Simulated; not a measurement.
# HfNbO2: one candidate of a structure search

Aim: relax a trial structure of HfNbO2 and see where it ends.

Computed with an electronic-structure code (DFT PBE, scalar-relativistic, plane waves, PAW, unless a step's input says otherwise).

1 further run of the same task is left out (set aside as unsound or not needed).

### Step 1. The starting structure

Symmetry: R-3m, No. 166, trigonal system. The conventional cell has a = 3.266 Å, b = 3.266 Å, c = 16.661 Å, α = 90.00°, β = 90.00°, γ = 120.00°. Hf (site symmetry -3m) is surrounded by 6 O at 2.43 Å. Nb (site symmetry -3m) is surrounded by 6 O at 2.26 Å. O (site symmetry 3m) is surrounded by 3 Nb at 2.26 Å and 3 Hf at 2.43 Å.

Structure file:

```xyz
4
Lattice="1.6329 0.9428 5.5537 -1.6329 0.9428 5.5537 0.0000 -1.8855 5.5537" Properties=species:S:1:pos:R:3 pbc="T T T"
Hf    0.0000    0.0000    0.0000
Nb    0.0000    0.0000    8.3305
O     0.0000    0.0000    4.0230
O     0.0000    0.0000   12.6381
```

Recipe of the guess: species swapped into a database cell of NaLuS2 (R-3m, No. 166), with Hf on the Na sites, Nb on the Lu sites and O on the S sites. Its size is a rough estimate.

### Step 2. A first look at the guess

The input, input.yaml:

```yaml
crystal:
  lattice:
    - [1.63290661, 0.94275907, 5.55367772]
    - [-1.63290661, 0.94275907, 5.55367772]
    - [0.0, -1.88551815, 5.55367772]
  atoms:
    - { symbol: Hf, position: [0.0, 0.0, 0.0] }
    - { symbol: Nb, position: [0.5, 0.5, 0.5] }
    - { symbol: O, position: [0.24146, 0.24146, 0.24146] }
    - { symbol: O, position: [0.75854, 0.75854, 0.75854] }
basis:
  ecutwfc: 420
kpoints:
  mp_grid: { grid: [6, 6, 6] }
hamiltonian:
  xc: pbe
scf:
  occupations: { method: gaussian, width: 0.1 }
  lower_state_search: "off"
output:
  forces: true
  stress: true
  eigenvalues: true
```

Launch:

```console
$ dft run input.yaml --threads 1 --pin off --max-ram 2560MiB --backend cpu --events-out ev --progress --plain --runs-dir out
```

Output, cut to the lines that bear on the results:

```text
[...]
SCF converged after 7 iterations
Free energy (F): -21409.676240 eV
[...]
E sigma→0 (E₀):  -21409.671607 eV
Entropy (-TS):   -0.009268 eV (-2.317 meV/atom)
Fermi energy:    19.222857 eV
[...]
--- Forces (eV/Å), atoms counted from 1 ---
  atom   1  Hf     0.00000000     0.00000000    -0.00000000
  atom   2  Nb    -0.00000000     0.00000000    -0.00000000
  atom   3  O      0.00000000    -0.00000000     0.50994371
  atom   4  O     -0.00000000     0.00000000    -0.50994371
[...]
--- Stress (GPa, compression-positive) ---
      -13.810120       0.000000       0.000000
        0.000000     -13.810120       0.000000
        0.000000       0.000000     -16.747406
  P = ⅓ Tr σ = -14.7892 GPa (-147.892 kbar)
--- Band table (eV; the first three rows and the last of 32) ---
[...]
```

Run time: 5.8 s. Hardware: 1 thread of AMD EPYC (Zen 3), shared host; peak memory 0.39 GiB.

From the probe: pressure -14.8 GPa, largest force 0.51 eV/Å, gap on this mesh none (metal). A cheap, loose relaxation comes first.

### Step 3. Rough relaxation on the coarse mesh

Edit input.yaml of step 2 so:

```diff
@@ -23 +23,6 @@
   eigenvalues: true
+relax:
+  adjacent_minimum: "off"
+  f_tol: 0.04
+  max_steps: 70
+  cell: { stress_tol: 0.4 }
```

Launch:

```console
$ dft run input.yaml --threads 1 --pin off --max-ram 2560MiB --backend cpu --events-out ev --progress --plain --runs-dir out
```

Output:

```text
Warning: RAYON_NUM_THREADS=1 ignored (pool sized by the plan → 1); use --threads N
basis.fft_grid_basis auto: the FFT boxes are laid along the combinations [[1, 0, -1], [0, 1, -1], [0, 0, 1]] of the cell's own vectors, 3.266, 3.266 and 5.865 Å long. The dense box has 24×24×40 points. Along the cell's own vectors, as sized, it would have 40×40×40, 2.78 times as many. Of the 12 symmetry operations that the crystal satisfies within crystal.symmetry.tolerance (time reversal apart; of a slab, those that keep its plane) the dense box along the cell's own vectors carries 12, and the one as laid loses 8 of those. basis.fft_grid_basis: typed keeps the cell's own vectors: state it where this run's energies or levels are differenced outside the engine with another run's, or held beside a run that keeps those vectors.
Engine: dft, x86_64-unknown-linux-gnu
Pseudopotentials: kind: paw
Pseudopotential: Hf, paw, valence charge 26, recommended cutoff 420 eV (normal), Hf.paw
Pseudopotential: Nb, paw, valence charge 13, recommended cutoff 420 eV (normal), Nb.paw
Pseudopotential: O, paw, valence charge 6, recommended cutoff 420 eV (normal), O.paw
Functional definition: PBE
  parameter kappa = 0.804
  parameter beta = 0.06672455060314922
  exchange = pbe_x(kappa = kappa, mu = beta*pi^2/3)
  correlation = pbe_c(beta = beta)
Crystal: 4 atoms, lattice volume = 51.297 Å³
Basis set: ecut = 420 eV, 1039 PW (Γ), FFT grids on a1−a3, a2−a3, a3, exchange–correlation on 48×48×80 points (8 copies of the dense FFT grid, shifted against one another)
Bands: 31, of which v1, the nominal top of the filled ones, is band 26 counted from 1 (25 counted from 0)
Symmetry: 12 space group operations
Space group: R-3m (ITA 166), of the structure as read, at distance tolerance 3.7e-5 Å
k-points: 32 of 216
Non-local potential: Hf, projectors of the file, l = 0: 3, l = 1: 2, l = 2: 2, l = 3: 3
Non-local potential: Nb, projectors of the file, l = 0: 3, l = 1: 2, l = 2: 2, l = 3: 1
Non-local potential: O, projectors of the file, l = 0: 2, l = 1: 2, l = 2: 1
PAW form: soft (Blöchl's): semilocal exchange-correlation on the pseudo side does not see the compensation charge
PAW one-centre angular grid: Hf, 590 points (default); XC on 64 Gauss nodes
PAW one-centre angular grid: Nb, 590 points (default); XC on 64 Gauss nodes
PAW one-centre angular grid: O, 110 points (default); XC on 64 Gauss nodes
Initial density: superposition of atomic densities (neutral atoms: chi_scale 0, normalization atom), corrected by the library's trained network
Initial wavefunctions: pseudopotential atomic-orbital guess
Functional: x = pbe(κ = 0.804, μ = 0.2195149727645171), c = pbe(β = 0.06672455060314922)
SCF iter   1: F=—  HF=-21409.681838 eV  |F-HF|=—  |Δ(HF+E_count)|=         —  Δρ=7.02e-3  dr2=2.89e-2  ethr=1.77e-3  ⟨swp⟩=5.1  Hψ=3363  notcnv=0
preconditioner: auto → Kerker (q_TF=auto, 2.726 Å⁻¹)  [metal: Δε(μ)=0.068 eV  Ē_g=17.512 eV  σ=0.100 eV  W_gap=0.36  n_scr=22 (ndim 8)  ℏωp=35.5 eV  f_vac=0.000  D(μ)=1.97/eV (n_scr^D=16)]
SCF iter   2: F=—  HF=-21409.679008 eV  |F-HF|=—  |Δ(HF+E_count)|=   2.83e-3  Δρ=4.04e-3  dr2=1.18e-2  ethr=5.66e-5  ⟨swp⟩=1.7  Hψ=1310  notcnv=0
SCF iter   3: F=—  HF=-21409.676502 eV  |F-HF|=—  |Δ(HF+E_count)|=   2.51e-3  Δρ=9.74e-4  dr2=4.81e-4  ethr=2.32e-5  ⟨swp⟩=2.0  Hψ=1233  notcnv=0
SCF iter   4: F=—  HF=-21409.676303 eV  |F-HF|=—  |Δ(HF+E_count)|=   1.99e-4  Δρ=5.10e-4  dr2=9.23e-5  ethr=9.44e-7  ⟨swp⟩=2.0  Hψ=1783  notcnv=0
SCF iter   5: F=—  HF=-21409.676241 eV  |F-HF|=—  |Δ(HF+E_count)|=   6.23e-5  Δρ=1.74e-4  dr2=1.28e-5  ethr=1.81e-7  ⟨swp⟩=2.0  Hψ=1468  notcnv=0
SCF iter   6: F=—  HF=-21409.676240 eV  |F-HF|=—  |Δ(HF+E_count)|=   5.57e-7  Δρ=5.90e-5  dr2=1.32e-6  ethr=2.51e-8  ⟨swp⟩=3.0  Hψ=1796  notcnv=0
SCF iter   7: F=-21409.676240 eV  HF=-21409.676240 eV  |F-HF|=2.51e-8  |Δ(HF+E_count)|=   2.86e-7  Δρ=1.10e-5  dr2=5.16e-8  ethr=1.96e-10  ⟨swp⟩=5.7  Hψ=4762  notcnv=0
SCF 1 converged in 7 iterations: F = -21409.676240 eV  dr2 = 5.16e-8
relax step   1: F+E_penalty+E_count = -21409.67624036 eV  Δ(F+E_penalty+E_count) = +0.000e0 eV  max|allowed force component| = 5.099e-1 eV/Å  Δτ_max = 0.0000 Å  P = -14.789 GPa  Ω = 51.297 Å³  (7 SCF iters, dr2 threshold 1.00e-7 eV, accepted)
Crystal: 4 atoms, lattice volume = 45.686 Å³
Basis set: ecut = 420 eV, 881 PW (Γ), FFT grids on a1−a3, a2−a3, a3, exchange–correlation on 48×48×80 points (8 copies of the dense FFT grid, shifted against one another)
Initial density: handed on by an earlier stage of this run
Initial wavefunctions: those handed on with the density
iter 1 solved again at ethr=1.40e-4 eV; its pass at ethr=3.10e-3 eV (dr2=7.16e-2 eV) is discarded
SCF iter   1: F=—  HF=-21410.012305 eV  |F-HF|=—  |Δ(HF+E_count)|=         —  Δρ=1.48e-2  dr2=7.08e-2  ethr=1.40e-4  ⟨swp⟩=1.3  Hψ=5264  notcnv=0
preconditioner: auto → Kerker (q_TF=auto, 2.779 Å⁻¹)  [metal: Δε(μ)=0.007 eV  Ē_g=18.072 eV  σ=0.100 eV  W_gap=0.04  n_scr=16 (ndim 8)  ℏωp=37.7 eV  f_vac=0.000  D(μ)=1.63/eV (n_scr^D=16)]
SCF iter   2: F=—  HF=-21410.000428 eV  |F-HF|=—  |Δ(HF+E_count)|=   1.19e-2  Δρ=8.16e-3  dr2=2.51e-2  ethr=1.39e-4  ⟨swp⟩=1.0  Hψ=993  notcnv=0
SCF iter   3: F=—  HF=-21409.994346 eV  |F-HF|=—  |Δ(HF+E_count)|=   6.08e-3  Δρ=1.65e-3  dr2=1.61e-3  ethr=4.92e-5  ⟨swp⟩=2.9  Hψ=1787  notcnv=0
SCF iter   4: F=—  HF=-21409.993900 eV  |F-HF|=—  |Δ(HF+E_count)|=   4.46e-4  Δρ=8.01e-4  dr2=2.38e-4  ethr=3.16e-6  ⟨swp⟩=2.0  Hψ=1807  notcnv=0
SCF iter   5: F=—  HF=-21409.993751 eV  |F-HF|=—  |Δ(HF+E_count)|=   1.49e-4  Δρ=2.85e-4  dr2=3.17e-5  ethr=4.67e-7  ⟨swp⟩=2.5  Hψ=1663  notcnv=0
SCF iter   6: F=—  HF=-21409.993753 eV  |F-HF|=—  |Δ(HF+E_count)|=   1.52e-6  Δρ=1.06e-4  dr2=5.24e-6  ethr=6.22e-8  ⟨swp⟩=2.0  Hψ=1815  notcnv=0
SCF iter   7: F=—  HF=-21409.993752 eV  |F-HF|=—  |Δ(HF+E_count)|=   8.94e-7  Δρ=2.10e-5  dr2=2.68e-7  ethr=7.84e-10  ⟨swp⟩=3.8  Hψ=4452  notcnv=0
SCF iter   8: F=-21409.993752 eV  HF=-21409.993752 eV  |F-HF|=6.56e-8  |Δ(HF+E_count)|=   4.41e-8  Δρ=7.27e-6  dr2=2.98e-8  ethr=5.25e-10  ⟨swp⟩=4.2  Hψ=3519  notcnv=0
SCF 2 converged in 8 iterations: F = -21409.993752 eV  dr2 = 2.98e-8
relax step   2: F+E_penalty+E_count = -21409.99375171 eV  Δ(F+E_penalty+E_count) = -3.175e-1 eV  max|allowed force component| = 5.904e-1 eV/Å  Δτ_max = 0.0695 Å  P = +4.650 GPa  Ω = 45.686 Å³  energy of the carried Pulay correction = +1.781e-2 eV  (8 SCF iters, dr2 threshold 4.00e-7 eV, accepted)
Crystal: 4 atoms, lattice volume = 46.210 Å³
Basis set: ecut = 420 eV, 923 PW (Γ), FFT grids on a1−a3, a2−a3, a3, exchange–correlation on 48×48×80 points (8 copies of the dense FFT grid, shifted against one another)
iter 1 solved again at ethr=4.14e-4 eV; its pass at ethr=3.10e-3 eV (dr2=2.11e-1 eV) is discarded
SCF iter   1: F=—  HF=-21410.068794 eV  |F-HF|=—  |Δ(HF+E_count)|=         —  Δρ=1.13e-2  dr2=2.14e-1  ethr=4.14e-4  ⟨swp⟩=1.1  Hψ=5259  notcnv=0
preconditioner: auto → Kerker (q_TF=auto, 2.774 Å⁻¹)  [metal: Δε(μ)=0.064 eV  Ē_g=17.957 eV  σ=0.100 eV  W_gap=0.32  n_scr=16 (ndim 8)  ℏωp=37.4 eV  f_vac=0.000  D(μ)=1.67/eV (n_scr^D=16)]
SCF iter   2: F=—  HF=-21410.052208 eV  |F-HF|=—  |Δ(HF+E_count)|=   1.66e-2  Δρ=6.42e-3  dr2=7.85e-2  ethr=4.14e-4  ⟨swp⟩=1.3  Hψ=1003  notcnv=0
SCF iter   3: F=—  HF=-21410.042248 eV  |F-HF|=—  |Δ(HF+E_count)|=   9.96e-3  Δρ=1.30e-3  dr2=6.53e-4  ethr=1.54e-4  ⟨swp⟩=1.4  Hψ=1014  notcnv=0
SCF iter   4: F=—  HF=-21410.042197 eV  |F-HF|=—  |Δ(HF+E_count)|=   5.10e-5  Δρ=6.67e-4  dr2=3.35e-4  ethr=1.28e-6  ⟨swp⟩=2.3  Hψ=1850  notcnv=0
SCF iter   5: F=—  HF=-21410.041769 eV  |F-HF|=—  |Δ(HF+E_count)|=   4.28e-4  Δρ=2.07e-4  dr2=1.95e-5  ethr=6.56e-7  ⟨swp⟩=2.0  Hψ=1813  notcnv=0
SCF iter   6: F=—  HF=-21410.041749 eV  |F-HF|=—  |Δ(HF+E_count)|=   2.00e-5  Δρ=6.31e-5  dr2=1.33e-6  ethr=3.83e-8  ⟨swp⟩=2.0  Hψ=1504  notcnv=0
SCF iter   7: F=—  HF=-21410.041749 eV  |F-HF|=—  |Δ(HF+E_count)|=   3.34e-7  Δρ=1.55e-5  dr2=8.51e-8  ethr=7.84e-10  ⟨swp⟩=7.5  Hψ=5221  notcnv=0
SCF iter   8: F=-21410.041749 eV  HF=-21410.041749 eV  |F-HF|=5.78e-8  |Δ(HF+E_count)|=   5.42e-8  Δρ=7.16e-6  dr2=1.85e-8  ethr=1.67e-10  ⟨swp⟩=4.2  Hψ=3573  notcnv=0
SCF 3 converged in 8 iterations: F = -21410.041749 eV  dr2 = 1.85e-8
relax step   3: F+E_penalty+E_count = -21410.04174889 eV  Δ(F+E_penalty+E_count) = -4.800e-2 eV  max|allowed force component| = 5.374e-1 eV/Å  Δτ_max = 0.0250 Å  P = +1.982 GPa  Ω = 46.210 Å³  energy of the carried Pulay correction = +1.606e-2 eV  (8 SCF iters, dr2 threshold 4.00e-7 eV, accepted)
[... from here on, the SCF cycles and remarks between the steps are left out ...]
relax step   4: F+E_penalty+E_count = -21410.17357573 eV  Δ(F+E_penalty+E_count) = -1.318e-1 eV  max|allowed force component| = 2.107e-1 eV/Å  Δτ_max = 0.1107 Å  P = +1.434 GPa  Ω = 46.440 Å³  energy of the carried Pulay correction = +1.530e-2 eV  (8 SCF iters, dr2 threshold 4.00e-7 eV, accepted)
relax step   5: F+E_penalty+E_count = -21410.19368756 eV  Δ(F+E_penalty+E_count) = -2.011e-2 eV  max|allowed force component| = 4.728e-2 eV/Å  Δτ_max = 0.0558 Å  P = +1.193 GPa  Ω = 46.677 Å³  energy of the carried Pulay correction = +1.451e-2 eV  (8 SCF iters, dr2 threshold 4.00e-7 eV, accepted)
relax step   6: F+E_penalty+E_count = -21410.19139424 eV  Δ(F+E_penalty+E_count) = +2.293e-3 eV  max|allowed force component| = 2.517e-2 eV/Å  Δτ_max = 0.0094 Å  P = -0.268 GPa  Ω = 46.976 Å³  energy of the carried Pulay correction = +1.353e-2 eV  (6 SCF iters, dr2 threshold 4.00e-7 eV, rejected (line search))
relax step   7: F+E_penalty+E_count = -21410.19435595 eV  Δ(F+E_penalty+E_count) = -6.684e-4 eV  max|allowed force component| = 4.468e-2 eV/Å  Δτ_max = 0.0057 Å  P = +0.221 GPa  Ω = 46.912 Å³  energy of the carried Pulay correction = +1.375e-2 eV  (8 SCF iters, accepted)
relax step   8: F+E_penalty+E_count = -21410.19442556 eV  Δ(F+E_penalty+E_count) = -6.961e-5 eV  max|allowed force component| = 2.442e-2 eV/Å  Δτ_max = 0.0071 Å  P = -0.168 GPa  Ω = 47.057 Å³  energy of the carried Pulay correction = +1.327e-2 eV  (7 SCF iters, dr2 threshold 4.00e-7 eV, accepted)
relax step   9: F+E_penalty+E_count = -21410.19349852 eV  Δ(F+E_penalty+E_count) = +9.270e-4 eV  max|allowed force component| = 2.389e-2 eV/Å  Δτ_max = 0.0000 Å  P = -0.209 GPa  Ω = 47.057 Å³  stress off target by 5.94e-1 GPa  SCF on the basis re-selected at this cell (its energy is not comparable with the rows above)  (6 SCF iters)
relax step  10: F+E_penalty+E_count = -21410.19285527 eV  Δ(F+E_penalty+E_count) = +6.433e-4 eV  max|allowed force component| = 3.082e-2 eV/Å  Δτ_max = 0.0089 Å  P = +0.089 GPa  Ω = 46.980 Å³  energy of the carried Pulay correction = +2.608e-4 eV  (6 SCF iters, dr2 threshold 4.00e-7 eV, rejected (line search))
relax step  11: F+E_penalty+E_count = -21410.19399439 eV  Δ(F+E_penalty+E_count) = -4.959e-4 eV  max|allowed force component| = 2.176e-3 eV/Å  Δτ_max = 0.0040 Å  P = -0.002 GPa  Ω = 47.013 Å³  energy of the carried Pulay correction = +1.498e-4 eV  (7 SCF iters, accepted)
iter 1 solved again at ethr=3.65e-8 eV; its pass at ethr=3.10e-3 eV (dr2=1.86e-5 eV) is discarded
SCF iter   1: F=—  HF=-21410.193959 eV  |F-HF|=—  |Δ(HF+E_count)|=         —  Δρ=2.60e-5  dr2=3.73e-8  ethr=3.65e-8  ⟨swp⟩=3.0  Hψ=6117  notcnv=0
preconditioner: auto → Kerker (q_TF=auto, 2.766 Å⁻¹)  [metal: Δε(μ)=0.039 eV  Ē_g=17.825 eV  σ=0.100 eV  W_gap=0.21  n_scr=16 (ndim 8)  ℏωp=37.1 eV  f_vac=0.000  D(μ)=3.03/eV (n_scr^D=28)]
SCF iter   2: F=—  HF=-21410.193977 eV  |F-HF|=—  |Δ(HF+E_count)|=   1.78e-5  Δρ=1.40e-5  dr2=1.09e-8  ethr=7.31e-11  ⟨swp⟩=2.0  Hψ=1804  notcnv=0
iter 3 did not close the SCF: its close was put off for the readings that it lacked (scf_convergence_deferred on its scf_iter line)
SCF iter   3: F=-21410.193977 eV  HF=-21410.193977 eV  |F-HF|=9.46e-11  |Δ(HF+E_count)|=   4.44e-8  Δρ=9.56e-7  dr2=2.79e-10  ethr=2.13e-11  ⟨swp⟩=2.0  Hψ=1558  notcnv=0
iter 4 did not close the SCF: its close was put off for the readings that it lacked (scf_convergence_deferred on its scf_iter line)
SCF iter   4: F=-21410.193977 eV  HF=-21410.193977 eV  |F-HF|=1.46e-11  |Δ(HF+E_count)|=  4.37e-11  Δρ=4.24e-7  dr2=7.04e-11  ethr=1.00e-12  ⟨swp⟩=2.6  Hψ=1462  notcnv=0
iter 5 did not close the SCF: its close was put off for the readings that it lacked (scf_convergence_deferred on its scf_iter line)
SCF iter   5: F=-21410.193977 eV  HF=-21410.193977 eV  |F-HF|=4.37e-11  |Δ(HF+E_count)|=  2.18e-11  Δρ=1.76e-7  dr2=1.47e-11  ethr=1.00e-12  ⟨swp⟩=2.0  Hψ=1393  notcnv=0
SCF iter   6: F=-21410.193977 eV  HF=-21410.193977 eV  |F-HF|=3.64e-12  |Δ(HF+E_count)|=  1.46e-11  Δρ=8.57e-8  dr2=3.11e-12  ethr=1.00e-12  ⟨swp⟩=2.2  Hψ=2735  notcnv=0
SCF 12 converged in 6 iterations: F = -21410.193977 eV  dr2 = 3.11e-12
relax step  12: F+E_penalty+E_count = -21410.19397705 eV  Δ(F+E_penalty+E_count) = +1.734e-5 eV  max|allowed force component| = 2.345e-3 eV/Å  Δτ_max = 0.0000 Å  P = -0.006 GPa  Ω = 47.013 Å³  stress off target by 1.56e-2 GPa  SCF on the basis re-selected at this cell (its energy is not comparable with the rows above)  (6 SCF iters)
basis re-selected at this cell: Δ(F+E_penalty+E_count) = +1.734e-5 eV, ΔP = -0.005 GPa vs the last step (what re-selecting the basis moved, of the pressure what is left beyond the Pulay correction that the steps carried, after the strain that the cell walked since its last selection, with what the two solves' SCF thresholds leave and, on support functions, any second-order correction that the steps lacked; it is no measure of the basis error at this ecutwfc). This SCF's stress stands 1.56e-2 GPa from its target on what of the cell is left free (relax.cell.stress_tol is 4.00e-1 GPa) and its largest allowed force component is 2.34e-3 eV/Å (relax.f_tol is 4.00e-2 eV/Å): within both
SCF converged after 6 iterations
Free energy (F): -21410.193977 eV
Harris-Foulkes:  -21410.193977 eV  (|F-HF|=3.64e-12)
Internal energy: -21410.178822 eV  (E = F + TS)
E sigma→0 (E₀):  -21410.186400 eV
Entropy (-TS):   -0.015155 eV (-3.789 meV/atom)
Fermi energy:    21.272141 eV
--- Per-component energies (eV) ---
  E_band       = 86.662883
  E_kinetic    = 1172.070792
  E_local      = -6441.774685  (includes V_loc(G=0)·N_el)
  E_nonlocal   = -1025.986684
  E_hartree    = 2902.159023
  E_xc         = -623.409907
  E_vxc        = -668.316645  (∫ρ·V_xc dr)
  E_paw        = -10316.743007  (= ΣΔE_a)
  E_vpaw       = 1246.347172  (= ΣTr[D̂ρ^β])
  E_aug_tail   = 0.004922  (compensation charges beyond the density's cutoff)
  E_ewald      = -7076.499277
  E_smearing   = -0.015155  (= −TS)
  E_closure    = -0.000000  (closes the sum)
  Σ components = -21410.193977   (vs F -21410.193977, Δ=0.00e0)
--- Forces (eV/Å), atoms counted from 1 ---
  atom   1  Hf     0.00000000     0.00000000     0.00000000
  atom   2  Nb     0.00000000     0.00000000    -0.00000000
  atom   3  O      0.00000000    -0.00000000     0.00234463
  atom   4  O     -0.00000000     0.00000000    -0.00234463
  max |Σ_I F_I| component: 1.45e-18 eV/Å
--- Stress (GPa, compression-positive) ---
       -0.001902       0.000000       0.000000
        0.000000      -0.001902       0.000000
        0.000000       0.000000      -0.015576
  P = ⅓ Tr σ = -0.0065 GPa (-0.065 kbar)
--- Band table (eV; the first three rows and the last of 32) ---
  k-point 0: bands = ["-42.2288", "-34.7436", "-11.5011", "-10.8880", "-10.8880", "-10.6956", "-10.6956", "-10.4594", "-0.9328", "0.5596", "7.8365", "7.8365", "7.8632", "7.9103", "7.9103", "7.9110", "7.9178", "11.5069", "12.5778", "12.5778", "15.2750", "15.2750", "15.6012", "19.2225", "19.2225", "19.4978", "20.8174", "21.8415", "21.8415", "23.4157", "24.0081"]
  k-point 1: bands = ["-42.2231", "-34.7353", "-11.4050", "-11.0151", "-10.9073", "-10.8217", "-10.7247", "-10.5077", "-0.6160", "0.3514", "7.8429", "7.8463", "7.8654", "7.8963", "7.9000", "7.9086", "7.9121", "11.9580", "12.8193", "13.0473", "14.0018", "14.8820", "15.1213", "19.2575", "20.0769", "20.5256", "21.0308", "22.2227", "22.3399", "22.8333", "23.5848"]
  k-point 2: bands = ["-42.2117", "-34.7187", "-11.2988", "-11.1565", "-11.0266", "-10.9447", "-10.7836", "-10.6485", "-0.1520", "0.1145", "7.8606", "7.8612", "7.8740", "7.8750", "7.8912", "7.9058", "7.9124", "12.4644", "12.9898", "13.3271", "13.7308", "14.2950", "14.4601", "19.2316", "21.0012", "21.4220", "21.6555", "22.2423", "22.8637", "23.1218", "23.6111"]
  k-point 31: bands = ["-42.2286", "-34.7444", "-11.0671", "-10.9526", "-10.8540", "-10.8540", "-10.7312", "-10.7312", "-0.4572", "0.1343", "7.8302", "7.8302", "7.8437", "7.9001", "7.9078", "7.9078", "7.9110", "13.0241", "13.2519", "13.2519", "13.5729", "14.1776", "14.1776", "19.7321", "20.5869", "20.5869", "21.0152", "21.6867", "21.6867", "22.9559", "23.1077"]
--- Relaxed structure (10 steps of the walk, 8 accepted, 2 SCFs on fresh bases) ---
  F+E_penalty+E_count = -21410.19397705 eV   max|allowed force component| = 2.345e-3 eV/Å   (the final SCF, on the basis selected at the relaxed cell)
  cell:  # Å, volume = 47.0131 Å³
    - [1.678353763259405, 0.9689979955673687, 4.817939087284318]
    - [-1.678353763259405, 0.9689979955673687, 4.817939087284318]
    - [1.300047573824563e-32, -1.9379959954723485, 4.817939086411926]
  atoms:
    - { symbol: Hf, position: [1.0411860224036094e-19, 1.0411860224034808e-19, 1.0411860070577068e-19] }
    - { symbol: Nb, position: [0.49999999999999994, 0.49999999999999994, 0.4999999999999999] }
    - { symbol: O, position: [0.25814077238274474, 0.25814077238274474, 0.25814077238274474] }
    - { symbol: O, position: [0.7418592276172549, 0.7418592276172549, 0.7418592276172546] }
```

Run time: 87 s. Hardware: 1 thread of AMD EPYC (Zen 3), shared host; peak memory 0.41 GiB.

The steps of the relaxation:

```csv
step,E - E(step 1) (eV/cell),largest force component (eV/Å),pressure (GPa),volume (Å³)
1,0.0000,0.5099,-14.79,51.30
2,-0.3175,0.5904,4.65,45.69
3,-0.3655,0.5374,1.98,46.21
4,-0.4973,0.2107,1.43,46.44
5,-0.5174,0.0473,1.19,46.68
6,-0.5152,0.0252,-0.27,46.98
7,-0.5181,0.0447,0.22,46.91
8,-0.5182,0.0244,-0.17,47.06
9,-0.5173,0.0239,-0.21,47.06
10,-0.5166,0.0308,0.09,46.98
11,-0.5178,0.0022,0.00,47.01
12,-0.5177,0.0023,-0.01,47.01
```

Step 1 is the start. Steps 9, 12 each repeat the geometry before them on a plane-wave basis chosen anew, so the energy can jump there without any move. Steps 6, 10 were tried and not accepted.

Lengths and angles in the start's conventional setting:

|  | before | after | change |
| --- | --- | --- | --- |
| a (Å) | 3.266 | 3.357 | +2.8 % |
| b (Å) | 3.266 | 3.357 | +2.8 % |
| c (Å) | 16.661 | 14.454 | -13.2 % |
| volume (Å³/atom) | 12.82 | 11.75 | -8.4 % |
| shortest distance (Å) | 2.260 | 2.222 | -1.7 % |
| space group (0.01 Å) | R-3m | R-3m | same |

The run keeps the 12 symmetry operations of the start, so it could not have lowered the symmetry.

(Part 1 of 2 ends here.)
